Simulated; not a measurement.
# NaLiC3: a trial structure relaxed, part 4 of 4

Where does this trial cell of NaLiC3 go when cell and atoms are let free?

DFT PBE, scalar-relativistic, plane waves, PAW.

**8. Outcome**

This closing draws on all 4 parts. Changes of volume or cell count from the first structure of part 1.

| quantity | value |
| --- | --- |
| symmetry at the end (tolerance 0.05 Å) | space group P2 (No. 3) |
| conventional cell | a = 3.914 Å, b = 6.529 Å, c = 3.935 Å, α = 90.00°, β = 119.49°, γ = 90.00° |
| volume | 17.50 Å³/atom |
| energy over the elements | +0.40 eV/atom |
| gap on the mesh | none (metal) |

The space group P2 (No. 3) is kept, and the volume per atom grows by 36.5 % from the first guess. The formation energy is positive, so the separate elements lie lower. No finished test with a distortion of lower symmetry is shown, so the end may be a saddle point. Other magnetic orders were not searched.

Wall-clock times with 5 atoms in the input, where recorded: PBE single point (3 runs), 4.3 to 35 s each; PBE cell relaxation (3 runs), 58 s to 17 min each. They ran on one thread of Arm Neoverse V2. This isn't a like-for-like benchmark. The hosts were shared with other jobs. The program was a development build.
